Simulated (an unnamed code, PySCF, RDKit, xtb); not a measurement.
# AlN2H5S: which of the isomers drawn lies lowest?

A sample of isomers of AlN2H5S is drawn. Aim: find which of them has the lowest free energy at 298.15 K, then its properties. The sample is small against all isomers, and the most stable one of this formula need not be in it.

The funnel: GFN2-xTB relaxations, single points with a density functional, relaxations at PBE0-D4/def2-SVP, harmonic vibrations, and a last energy at a higher level. All values are calculated.

1 further run of the same task is left out (set aside as unsound or not needed).

## Step 1: Drawing up candidates

Isomers were drawn by moving bonds and hydrogen atoms under normal valences; this is a sample, not all of them. O–O, O–halogen and N–halogen bonds and N–N–N chains are not drawn. That gives 8 candidates.

| label | SMILES | spin |
| --- | --- | --- |
| c064 | [NH2][AlH][S]N | singlet |
| c211 | [NH2][AlH][NH]S | singlet |
| c253 | [NH2][Al]([NH2])[SH] | singlet |
| c309 | [AlH2][NH]NS | singlet |
| c357 | N[N]([AlH2])S | singlet |
| c404 | NS[NH][AlH2] | singlet |
| c494 | NN[S][AlH2] | singlet |
| c684 | N[NH][AlH][SH] | singlet |

Candidates are built by distance geometry, with a force field where one applies, in up to four conformers (letters a to d).

## Step 2: First filter: tight binding

All 25 starts are relaxed the same way. One of them, c404b (drawn by moving bonds, embedded by distance geometry and UFF), in full:

File start.xyz:

```xyz
9
c404b
Al    -0.753599     1.212219    -1.391624
N     -0.790264    -0.507834     1.552019
N     -0.096537    -0.457984    -0.899001
S     -1.331645    -1.308846     0.072931
H     -1.603307    -0.579263     2.245502
H     -0.010606    -1.040608     1.950334
H      0.764231    -0.380843    -0.342199
H     -1.095280     2.265493    -0.211237
H     -0.963113     1.667044    -2.914859
```

Command:

```
xtb start.xyz --gfn 2 --opt
```

Output, shortened:

```text
* xtb version 6.7.1
[...]
          :  # basis functions                  33          :
[...]
          :  # electrons                        24          :
[...]
          :  Hamiltonian                  GFN2-xTB          :
[...]
          :  net charge                          0          :
          :  unpaired electrons                  0          :
[...]
   *** convergence criteria satisfied after 12 iterations ***
[...]
   *** GEOMETRY OPTIMIZATION CONVERGED AFTER 34 ITERATIONS ***
[...]
   *** convergence criteria satisfied after 3 iterations ***
[...]
         ::                     SUMMARY                     ::
         :::::::::::::::::::::::::::::::::::::::::::::::::::::
         :: total energy             -12.711178182956 Eh    ::
         :: gradient norm              0.000443460460 Eh/a0 ::
         :: HOMO-LUMO gap              3.929805310466 eV    ::
         ::.................................................::
         :: SCC energy               -12.808970323412 Eh    ::
         :: -> isotropic ES            0.045498506991 Eh    ::
         :: -> anisotropic ES          0.002558208433 Eh    ::
         :: -> anisotropic XC          0.002232707318 Eh    ::
         :: -> dispersion             -0.005704014822 Eh    ::
         :: repulsion energy           0.097792140456 Eh    ::
         :: add. restraining           0.000000000000 Eh    ::
         :: total charge               0.000000000000 e     ::
         :::::::::::::::::::::::::::::::::::::::::::::::::::::
[...]
        12        2.0000           -0.3730301             -10.1507 (HOMO)
        13                         -0.2286124              -6.2209 (LUMO)
[...]
          | TOTAL ENERGY              -12.711178182956 Eh   |
          | GRADIENT NORM               0.000443460460 Eh/α |
          | HOMO-LUMO GAP               3.929805310466 eV   |
           -------------------------------------------------
[...]
```

## Step 3: The minima found

25 of the 25 relaxations converged; 8 ended on a minimum already found. 17 distinct structures remain:

```
label  start            SMILES after     spin  energy (kcal/mol)           note
c253b  drawn    [NH2][Al]([NH2])[SH]  singlet                0.0               
c064a  drawn  [NH2][AlH]1[NH2][S]1 ‡  singlet               21.0  bonds changed
c211a  drawn  [NH2][AlH]1[NH][SH]1 ‡  singlet               27.2  bonds changed
c211b  drawn  [NH2][AlH]1[NH][SH]1 ‡  singlet               27.5  bonds changed
c211c  drawn         [NH2][AlH][NH]S  singlet               30.5               
c684b  drawn  [SH][AlH]1[NH][NH2]1 ‡  singlet               34.7  bonds changed
c684d  drawn          N[NH][AlH][SH]  singlet               39.3               
c684a  drawn          N[NH][AlH][SH]  singlet               41.1               
c684c  drawn          N[NH][AlH][SH]  singlet               41.2               
c404b  drawn  [NH2][S]1[NH][AlH2]1 ‡  singlet               41.2  bonds changed
c404d  drawn  [NH2][S]1[NH][AlH2]1 ‡  singlet               41.6  bonds changed
c309a  drawn     [NH]1N[SH+][AlH2-]1  singlet               48.9  bonds changed
c494b  drawn  [NH]1[NH2][AlH2][S]1 ‡  singlet               49.4  bonds changed
c494c  drawn     N1[NH2+][AlH2-][S]1  singlet               50.2  bonds changed
c309b  drawn     [NH]1N[SH+][AlH2-]1  singlet               52.9  bonds changed
c494a  drawn  [NH2][NH]1[AlH2][S]1 ‡  singlet               54.7  bonds changed
c357a  drawn      N[N]1[AlH2-][SH+]1  singlet               58.0  bonds changed
```

‡ marks the bonded skeleton alone, with all bonds drawn single: no Lewis structure was assigned that passes a check against the bond lengths.

## Step 4: Screening with a density functional

A choice of the minima (the low ones first, few conformers of a pattern, up to a cap) and the lowest that fell apart get a single point at r2SCAN-D4/def2-SVP on the tight-binding geometry, and one at HF/STO-3G for comparison. The lowest singlets are also tried as triplets at the same geometry (label ending in t). The first, c253b:

File input.yaml:

```yaml
crystal:
  periodic: [false, false, false]
  atoms:
    - {symbol: Al, position_ang: [-0.611980, -2.123445, 0.047133]}
    - {symbol: N, position_ang: [-0.467656, -2.243514, 1.810149]}
    - {symbol: N, position_ang: [-2.019981, -2.625018, -0.914496]}
    - {symbol: S, position_ang: [1.104808, -1.276871, -1.032228]}
    - {symbol: H, position_ang: [-1.154651, -2.617491, 2.448085]}
    - {symbol: H, position_ang: [0.340757, -1.945279, 2.340128]}
    - {symbol: H, position_ang: [-2.851959, -3.001285, -0.482470]}
    - {symbol: H, position_ang: [-2.154794, -2.619665, -1.916707]}
    - {symbol: H, position_ang: [0.460297, -1.388423, -2.188461]}
basis:
  gaussian: {orbitals: def2-SVP}
total_charge: 0
hamiltonian: {xc: {name: r2SCAN}, dispersion: d4}
scf: {lower_state_search: off}
output: {orbitals: {seedname: orbitals}}
```

Command:

```
dft run input.yaml --threads 2 --pin off --max-ram 5220MiB --events-out events.jsonl --progress --plain --runs-dir runs
```

Output, shortened:

```text
Warning: RAYON_NUM_THREADS=2 ignored (pool sized by the plan → 2); use --threads N
Functional definition: r2SCAN
  name "r2SCAN"
[...]
1032 factors; their error is unknown
[...]
mean field -20486.16925700 eV, -752.8528341704 hartree, gradient 2.3e-6 eV, S^2 0.000000; 0 other end points of the search recorded, 0 dependent functions left out
reference -20486.16926740 eV, -752.8528345527 hartree; 24, 24 occupied and 65, 65 virtual orbitals, 1032 factors
Total energy: -20486.21249106 eV, -752.8544229931 hartree
Checks for a lower state left out: stability, starts, cluster_reference, orbital_swaps, neighbouring_geometries, increment
```

It took 0.93 s on 2 threads of Intel Xeon 6975P-C (Granite Rapids), shared host.

Relative energies in kcal/mol, each column from its lowest structure that stays in one piece:

```
 label                  SMILES     spin  GFN2-xTB  HF/STO-3G  r2SCAN-D4/def2-SVP
 c253b    [NH2][Al]([NH2])[SH]  singlet       0.0        0.0                 0.0
 c064a  [NH2][AlH]1[NH2][S]1 ‡  singlet      21.0       25.3                37.3
 c211b  [NH2][AlH]1[NH][SH]1 ‡  singlet      27.5       51.3                57.0
 c211a  [NH2][AlH]1[NH][SH]1 ‡  singlet      27.2       51.8                57.1
c253bt    [NH2][Al]([NH2])[SH]  triplet         –          –               120.6
c064at  [NH2][AlH]1[NH2][S]1 ‡  triplet         –          –               124.4
c211bt  [NH2][AlH]1[NH][SH]1 ‡  triplet         –          –               160.9
```

‡ marks the bonded skeleton alone, with all bonds drawn single: no Lewis structure was assigned that passes a check against the bond lengths.

## Step 5: Patterns that tight binding lost

Some ordinary bonding patterns rearranged or fell apart under GFN2-xTB. Their starts are relaxed at r2SCAN-D4/def2-SVP instead (label ending in r). The first, c309ar:

File input.yaml:

```yaml
crystal:
  periodic: [false, false, false]
  atoms:
    - {symbol: Al, position_ang: [-3.074093, -0.292759, -0.287764]}
    - {symbol: "N", position_ang: [-1.801175, -0.985736, 0.967267]}
    - {symbol: "N", position_ang: [-0.593379, -0.325778, 0.711050]}
    - {symbol: S, position_ang: [0.565802, -0.855982, 1.974851]}
    - {symbol: H, position_ang: [-2.878632, -0.522714, -1.841615]}
    - {symbol: H, position_ang: [-4.337768, 0.516134, 0.209415]}
    - {symbol: H, position_ang: [-2.170376, -0.624296, 1.901890]}
    - {symbol: H, position_ang: [-0.191834, -0.687319, -0.192895]}
    - {symbol: H, position_ang: [1.535415, 0.010191, 1.542827]}
basis:
  gaussian:
    orbitals: def2-SVP
hamiltonian:
  xc: r2scan
  dispersion: d4
scf:
  lower_state_search: off
relax:
  f_tol: 0.01
output:
  orbitals: {seedname: orbitals}
```

Command:

```
dft run input.yaml --threads 2 --pin off --max-ram 5220MiB --events-out events.jsonl --progress --plain --runs-dir runs
```

Output, shortened:

```text
Warning: RAYON_NUM_THREADS=2 ignored (pool sized by the plan → 2); use --threads N
[...]
[... 2 set-up lines as earlier in the session ...]
[...]
1032 factors; their error is unknown
[...]
mean field -20480.50483004 eV, -752.6446703190 hartree, gradient 8.3e-6 eV, S^2 0.000000; 0 other end points of the search recorded, 0 dependent functions left out
[...]
reference -20480.50484205 eV, -752.6446707604 hartree; 24, 24 occupied and 65, 65 virtual orbitals, 1032 factors
[...]
Atom 5 at    -4.530578    -0.317118     0.375364 Å, force    -0.000301    -0.000953    -0.000363 eV/Å
Atom 6 at    -1.888517     0.691234     1.715115 Å, force     0.002320    -0.001536    -0.002052 eV/Å
Atom 7 at    -0.126820     0.203454    -0.341865 Å, force     0.000580     0.000182    -0.004767 eV/Å
Atom 8 at     0.937669    -1.126241     2.214187 Å, force    -0.000316     0.000225     0.000176 eV/Å
Dipole moment:    -0.008417     0.156467     0.118073 e Å
Checks for a lower state left out: stability, starts, cluster_reference, orbital_swaps, neighbouring_geometries, increment
```

Run time: 22 s. Hardware: 2 threads of Intel Xeon 6975P-C (Granite Rapids), shared host.

Energies at r2SCAN-D4/def2-SVP after that relaxation, from the lowest structure of the screen (which was not relaxed at this level):

```
 label        SMILES     spin  energy (kcal/mol)
c309ar  [AlH2][NH]NS  singlet              106.9
```

## Step 6: Relaxing the best candidates

3 candidates are relaxed at PBE0-D4/def2-SVP (chosen among the lowest in one piece). The first, c253b:

File input.yaml:

```yaml
crystal:
  periodic: [false, false, false]
  atoms:
    - {symbol: Al, position_ang: [-0.611980, -2.123445, 0.047133]}
    - {symbol: N, position_ang: [-0.467656, -2.243514, 1.810149]}
    - {symbol: N, position_ang: [-2.019981, -2.625018, -0.914496]}
    - {symbol: S, position_ang: [1.104808, -1.276871, -1.032228]}
    - {symbol: H, position_ang: [-1.154651, -2.617491, 2.448085]}
    - {symbol: H, position_ang: [0.340757, -1.945279, 2.340128]}
    - {symbol: H, position_ang: [-2.851959, -3.001285, -0.482470]}
    - {symbol: H, position_ang: [-2.154794, -2.619665, -1.916707]}
    - {symbol: H, position_ang: [0.460297, -1.388423, -2.188461]}
basis:
  gaussian: {orbitals: def2-SVP}
hamiltonian: {xc: {name: PBE0}, dispersion: d4}
scf: {lower_state_search: "off"}
relax: {f_tol: 0.003}
```

Command:

```
dft run input.yaml --threads 2 --pin off --max-ram 5220MiB --events-out events.jsonl --progress --plain --runs-dir runs
```

Output, shortened:

```text
Warning: RAYON_NUM_THREADS=2 ignored (pool sized by the plan → 2); use --threads N
[...]
Functional definition: PBE0
  name "PBE0"
[...]
932 factors; integrals over basis functions are off by at most 4.9e-4 eV
[...]
mean field -20478.85062349 eV, -752.5838793496 hartree, gradient 4.9e-6 eV, S^2 0.000000; 0 other end points of the search recorded, 0 dependent functions left out
[...]
Atom 5 at     0.255588    -1.815774     2.329515 Å, force    -0.001072    -0.000572    -0.002385 eV/Å
Atom 6 at    -2.948698    -2.814626    -0.441511 Å, force    -0.001140    -0.000828     0.000697 eV/Å
Atom 7 at    -2.090160    -2.823594    -1.859082 Å, force     0.001544     0.000859     0.001148 eV/Å
Atom 8 at     0.468627    -1.123905    -2.173992 Å, force    -0.000672     0.000175    -0.000278 eV/Å
Dipole moment:    -0.477694    -0.126556     0.098986 e Å
Checks for a lower state left out: stability, starts, cluster_reference, orbital_swaps, neighbouring_geometries, increment
```

Run time: 17 s. Hardware: 2 threads of Intel Xeon 6975P-C (Granite Rapids), shared host.

Energy change by step (eV): 0.0000, -0.0218, -0.0268, -0.0288, -0.0280, -0.0302, -0.0332, -0.0182, -0.0339, -0.0356, -0.0358, -0.0361, -0.0358, -0.0361, -0.0361.

After the run. Bond lengths: Al1–N2 1.769 Å, Al1–N3 1.771 Å, Al1–S4 2.197 Å, N2–H5 1.013 Å, N2–H6 1.013 Å, N3–H7 1.013 Å, N3–H8 1.013 Å, S4–H9 1.351 Å. Angles: N2–Al1–N3 122.2°, N2–Al1–S4 117.7°, N3–Al1–S4 120.1°, Al1–N2–H5 125.9°, Al1–N2–H6 124.2°, Al1–N3–H7 125.1°, Al1–N3–H8 125.1°, Al1–S4–H9 93.5°, H5–N2–H6 109.9°, H7–N3–H8 109.8°.

## Step 7: The relaxed candidates

```
label     spin  r2SCAN-D4/def2-SVP (kcal/mol)  PBE0-D4/def2-SVP, relaxed (kcal/mol)   time                           note
c253b  singlet                            0.0                                   0.0   17 s                               
c064a  singlet                           37.3                                  34.7  9.6 s                               
c211b  singlet                           57.0                                  49.5   29 s  rearranged to [NH2][AlH][NH]S
```

c253b: Bond lengths: Al1–N2 1.769 Å, Al1–N3 1.771 Å, Al1–S4 2.197 Å, N2–H5 1.013 Å, N2–H6 1.013 Å, N3–H7 1.013 Å, N3–H8 1.013 Å, S4–H9 1.351 Å. Angles: N2–Al1–N3 122.2°, N2–Al1–S4 117.7°, N3–Al1–S4 120.1°, Al1–N2–H5 125.9°, Al1–N2–H6 124.2°, Al1–N3–H7 125.1°, Al1–N3–H8 125.1°, Al1–S4–H9 93.5°, H5–N2–H6 109.9°, H7–N3–H8 109.8°.

c064a: Bond lengths: Al1–N2 1.779 Å, Al1–N3 2.009 Å, Al1–S4 2.244 Å, N3–S4 1.818 Å, N2–H5 1.013 Å, N2–H6 1.013 Å, Al1–H7 1.583 Å, N3–H8 1.020 Å, N3–H9 1.020 Å. Some angles: N2–Al1–N3 116.6°, N2–Al1–S4 117.5°, N3–Al1–S4 50.2°, Al1–N3–S4 71.6°, Al1–S4–N3 58.2°, Al1–N2–H5 124.2°, Al1–N2–H6 125.4°, N2–Al1–H7 120.7°, N3–Al1–H7 109.3°, S4–Al1–H7 120.4°.

c211b: Bond lengths: Al1–N2 1.773 Å, Al1–N3 1.798 Å, N3–S4 1.704 Å, N2–H5 1.013 Å, N2–H6 1.014 Å, Al1–H7 1.577 Å, N3–H8 1.016 Å, S4–H9 1.362 Å. Angles: N2–Al1–N3 118.4°, Al1–N3–S4 122.6°, Al1–N2–H5 126.9°, Al1–N2–H6 123.5°, N2–Al1–H7 120.9°, N3–Al1–H7 120.7°, Al1–N3–H8 124.9°, S4–N3–H8 112.1°, N3–S4–H9 100.7°, H5–N2–H6 109.6°.

## Step 8: Are they minima? Harmonic frequencies

The lowest few in one piece go on as finalists. Harmonic vibrations at PBE0-D4/def2-SVP test each finalist and give the zero-point energy and the thermal terms. The first, c253b:

File input.yaml:

```yaml
crystal:
  periodic: [false, false, false]
  atoms:
    - {symbol: Al, position_ang: [-0.580847, -2.173134, 0.018382]}
    - {symbol: "N", position_ang: [-0.479217, -2.249048, 1.782890]}
    - {symbol: N, position_ang: [-2.042715, -2.646378, -0.862994]}
    - {symbol: S, position_ang: [1.183276, -1.455335, -1.076207]}
    - {symbol: H, position_ang: [-1.121013, -2.739197, 2.394131]}
    - {symbol: H, position_ang: [0.255588, -1.815774, 2.329515]}
    - {symbol: H, position_ang: [-2.948698, -2.814626, -0.441511]}
    - {symbol: H, position_ang: [-2.090160, -2.823594, -1.859082]}
    - {symbol: H, position_ang: [0.468627, -1.123905, -2.173992]}
basis:
  gaussian:
    orbitals: def2-SVP
hamiltonian:
  xc: pbe0
  dispersion: d4
scf:
  lower_state_search: off
phonons: {}
```

Command:

```
dft run input.yaml --threads 2 --pin off --max-ram 5220MiB --events-out events.jsonl --progress --plain --runs-dir runs
```

Output, shortened:

```text
Warning: RAYON_NUM_THREADS=2 ignored (pool sized by the plan → 2); use --threads N
[... 2 set-up lines as earlier in the session ...]
[...]
931 factors; integrals over basis functions are off by at most 5.3e-4 eV
[...]
mean field -20478.88711903 eV, -752.5852205362 hartree, gradient 8.1e-6 eV, S^2 0.000000; 0 other end points of the search recorded, 0 dependent functions left out
[...]
Atom 7 at    -2.090160    -2.823594    -1.859082 Å, force     0.001548     0.000854     0.001149 eV/Å
Atom 8 at     0.468627    -1.123905    -2.173992 Å, force    -0.000676     0.000185    -0.000281 eV/Å
Dipole moment:    -0.477695    -0.126556     0.098985 e Å
Vibrations: 153.39 166.67 187.74 227.07 246.05 318.75 349.41 376.37 452.59 579.40 652.42 680.35 797.07 904.67 1523.29 1531.43 2717.65 3625.32 3627.31 3717.30 3719.47 cm⁻¹, zero-point energy 1.646120 eV
Checks for a lower state left out: stability, starts, cluster_reference, orbital_swaps, neighbouring_geometries, increment
```

Run time: 44 s. Hardware: 2 threads of Intel Xeon 6975P-C (Granite Rapids), shared host.

## Step 9: Zero-point energy and free-energy terms

At 298.15 K and 1 atm, ideal gas, rigid rotor and harmonic oscillator:

```csv
label,SMILES,spin,point group,lowest mode (cm⁻¹),zero-point (kcal/mol),G − E (kcal/mol)
c253b,[NH2][Al]([NH2])[SH],singlet,C1,153,38.0,18.2
c064a,[NH2][AlH]1[NH2][S]1 ‡,singlet,C1,153,38.9,19.9
c211b,[NH2][AlH][NH]S,singlet,C1,64,36.5,16.9
```

Chiral structures get −RT ln 2 for their mirror image.

‡ marks the bonded skeleton alone, with all bonds drawn single: no Lewis structure was assigned that passes a check against the bond lengths.

## Step 10: Energies at the top level

Each finalist gets a single point at CCSD(T)/def2-SVP + MP2/def2-TZVPP - MP2/def2-SVP.

c253b, CCSD(T)/def2-SVP:

File input.yaml:

```yaml
basis:
  gaussian:
    orbitals: def2-SVP
crystal:
  periodic: [false, false, false]
  atoms:
    - {symbol: Al, position_ang: [-0.580847, -2.173134, 0.018382]}
    - {symbol: N, position_ang: [-0.479217, -2.249048, 1.782890]}
    - {symbol: N, position_ang: [-2.042715, -2.646378, -0.862994]}
    - {symbol: S, position_ang: [1.183276, -1.455335, -1.076207]}
    - {symbol: H, position_ang: [-1.121013, -2.739197, 2.394131]}
    - {symbol: H, position_ang: [0.255588, -1.815774, 2.329515]}
    - {symbol: H, position_ang: [-2.948698, -2.814626, -0.441511]}
    - {symbol: H, position_ang: [-2.090160, -2.823594, -1.859082]}
    - {symbol: H, position_ang: [0.468627, -1.123905, -2.173992]}
correlation:
  method: ccsd_t
  frozen_orbitals: {Al: 5, "N": 1, H: 0, S: 5}
```

Command:

```
dft run input.yaml --threads 2 --pin off --max-ram 5220MiB --events-out events.jsonl --progress --plain --runs-dir runs
```

Output, shortened:

```text
Warning: RAYON_NUM_THREADS=2 ignored (pool sized by the plan → 2); use --threads N
Functional definition: HF
  name "HF"
[...]
866 factors; integrals over basis functions are off by at most 1.3e-3 eV
[...]
mean field -20438.45436770 eV, -751.0993443312 hartree, gradient 2.1e-6 eV, S^2 0.000000; 0 other end points of the search recorded, 0 dependent functions left out
12 core orbitals not correlated: weight in the atoms' cores, before any rotation towards them, 1.000 or more for the frozen orbitals, at most 0.000 for the correlated occupied ones
reference -20438.45436770 eV, -751.0993443312 hartree; 12, 12 occupied and 65, 65 virtual orbitals, 866 factors
second order -14.54963446 eV of doubles, -0.00000000 eV of singles
cycle   1  -15.25736064 eV  change   -7.1e-1 eV  update   8.0e-2
[...]
cycle   9  -15.68191599 eV  change    8.1e-7 eV  update   1.1e-5
perturbative correction -0.39195293 eV, -0.0144040044 hartree
Total energy: -20454.52823662 eV, -751.6900481185 hartree
```

Wall time 2.2 s (2 threads of Intel Xeon 6975P-C (Granite Rapids), shared host).

## Step 11: c253b at MP2/def2-TZVPP

input.yaml, as its differences from that of step 10:

```diff
@@ -1,4 +1 @@
-basis:
-  gaussian:
-    orbitals: def2-SVP
 crystal:
@@ -7,3 +4,3 @@
     - {symbol: Al, position_ang: [-0.580847, -2.173134, 0.018382]}
-    - {symbol: N, position_ang: [-0.479217, -2.249048, 1.782890]}
+    - {symbol: "N", position_ang: [-0.479217, -2.249048, 1.782890]}
     - {symbol: N, position_ang: [-2.042715, -2.646378, -0.862994]}
@@ -15,4 +12,7 @@
     - {symbol: H, position_ang: [0.468627, -1.123905, -2.173992]}
+basis:
+  gaussian:
+    orbitals: def2-TZVPP
 correlation:
-  method: ccsd_t
+  method: mp2
   frozen_orbitals: {Al: 5, "N": 1, H: 0, S: 5}
```

Command:

```
dft run input.yaml --threads 2 --pin off --max-ram 5220MiB --events-out events.jsonl --progress --plain --runs-dir runs
```

Output, shortened:

```text
Warning: RAYON_NUM_THREADS=2 ignored (pool sized by the plan → 2); use --threads N
[... 2 set-up lines as earlier in the session ...]
[...]
1261 factors; integrals over basis functions are off by at most 1.0e-3 eV
[...]
mean field -20448.37994300 eV, -751.4641024954 hartree, gradient 1.9e-6 eV, S^2 0.000000; 0 other end points of the search recorded, 0 dependent functions left out
12 core orbitals not correlated: weight in the atoms' cores, before any rotation towards them, 1.000 or more for the frozen orbitals, at most 0.000 for the correlated occupied ones
reference -20448.37994300 eV, -751.4641024954 hartree; 12, 12 occupied and 192, 192 virtual orbitals, 1261 factors
second order -18.66397557 eV of doubles, -0.00000000 eV of singles
Total energy: -20467.04391856 eV, -752.1499909466 hartree
```

Wall time 2.9 s (2 threads of Intel Xeon 6975P-C (Granite Rapids), shared host).

(Part 1 of 2 ends here.)
